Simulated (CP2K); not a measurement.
# C2H6In (SMILES [CH2][InH][CH3]) in CP2K

Aim: energy and gradient of C2H6In.

The results are computed with CP2K 2026.2.

3 further runs of the same task are left out: 3 set aside as unsound or not needed.

## Step 1: Starting point

The species is C2H6In (9 atoms), meant as a doublet with charge 0. As SMILES, `[CH2][InH][CH3]`. The shape comes from GFN2-xTB, which is rough for such elements, and wasn't checked as a minimum. This is one conformer, not always the lowest.

Bond lengths: C1–In2 2.168 Å, In2–C3 2.219 Å, C1–H4 1.083 Å, C1–H5 1.084 Å, In2–H6 1.740 Å, C3–H7 1.090 Å, C3–H8 1.090 Å, C3–H9 1.090 Å. Some angles: C1–In2–C3 123.5°, C1–In2–H6 115.2°, C3–In2–H6 121.3°, In2–C1–H4 124.3°, In2–C1–H5 121.7°, In2–C3–H7 108.3°, In2–C3–H8 110.6°, In2–C3–H9 110.8°, H4–C1–H5 113.9°, H7–C3–H8 109.2°.

## Step 2: The run

The input, molecule.xyz:

```xyz
9

C     -0.444240     0.447570    -2.048990
In     0.723370     0.057790    -0.264480
C     -0.176570    -0.368910     1.718170
H     -0.020810     0.611760    -3.032300
H     -1.527460     0.481990    -2.025520
H      2.448950     0.090640    -0.485990
H     -1.260420    -0.297820     1.624100
H      0.089100    -1.371680     2.052610
H      0.168070     0.348650     2.462410
```

The input, qs.inp:

```
&global
   project qs
   run_type ENERGY_FORCE
   print_level MEDIUM
&end global

&force_eval
   method Quickstep
   &dft
      multiplicity 2
      uks T
      &qs
         method B3LYP
         eps_default 1.0E-10
         &xtb
            gfn_type TBLITE
            &tblite
               method GFN2
            &end tblite
            check_atomic_charges F
         &end xtb
      &end qs
      # no periodic images
      &poisson
         periodic NONE
         poisson_solver ANALYTIC
      &end poisson
      # self-consistent field
      &scf
         scf_guess ATOMIC
         eps_scf 1.0E-06
         max_scf 150
         added_mos 8
         &diagonalization
            algorithm STANDARD
         &end diagonalization
         &mixing
            method DIRECT_P_MIXING
            alpha 0.4
         &end mixing
      &end scf
      # extra output
      &print
         &moments
            periodic F
            reference COM
            max_moment 1
         &end moments
         &mo ON
            energies T
            occupation_numbers T
            ndigits 6
            &each
               qs_scf 0
            &end each
            add_last NUMERIC
         &end mo
         &hirshfeld OFF
         &end hirshfeld
      &end print
   &end dft
   &subsys
      &cell
         abc 20 18 21.5
         periodic NONE
      &end cell
      &topology
         coord_file_name molecule.xyz
         coord_file_format XYZ
         &center_coordinates
         &end center_coordinates
      &end topology
   &end subsys
   # extra output
   &print
      &forces ON
      &end forces
   &end print
&end force_eval
```

Run with:

```console
$ OMP_NUM_THREADS=1 cp2k.psmp -i qs.inp -o qs.out
```

Standard output:

```text
*******************************************************************************
 *   ___                                                                       *
 *  /   \                                                                      *
 * [ABORT]                                                                     *
 *  \___/                   invalid value for enumeration:B3LYP                *
 *    |                                                                        *
 *  O/|                                                                        *
 * /| |                                                                        *
 * / \                                     input/input_enumeration_types.F:215 *
 *******************************************************************************

 ===== Routine Calling Stack =====

            6 val_create_parsing
            5 section_vals_parse
            4 section_vals_parse
            3 section_vals_parse
            2 section_vals_parse
            1 read_input

Program received signal SIGABRT: Process abort signal.

Backtrace for this error:
#0  0x4714e7eef957 in ???
#1  0x4715087a4cac in __pthread_kill_implementation
#2  0x47150874bfb7 in raise
#3  0x471508735d37 in abort
#4  0x4714e85c2d83 in ???
#5  0x4714e85c4297 in ???
#6  0x4714e85c4497 in ???
#7  0x4714e872226f in ???
#8  0x4714e873183b in ???
#9  0x4714e873367b in ???
#10  0x4714e87338f7 in ???
#11  0x4714e87338f7 in ???
#12  0x4714e87338f7 in ???
#13  0x4714e8009807 in ???
#14  0x4714e8874e8b in ???
#15  0x4714e8879d0b in ???
#16  0x4714e7f90db3 in ???
#17  0x4714e7f8ef13 in ???
#18  0x471508736573 in __libc_start_call_main
#19  0x471508736657 in __libc_start_main_impl
#20  0x4714e7f8f06f in ???
#21  0xffffffffffffffff in ???
```

Wall time 0.22 s (1 thread of Arm Neoverse V1, shared host).

## Step 3: What went wrong

The input was rejected.

The log says `\___/                   invalid value for enumeration:B3LYP`. The fault: the keyword for the method is given a word that it doesn't take.
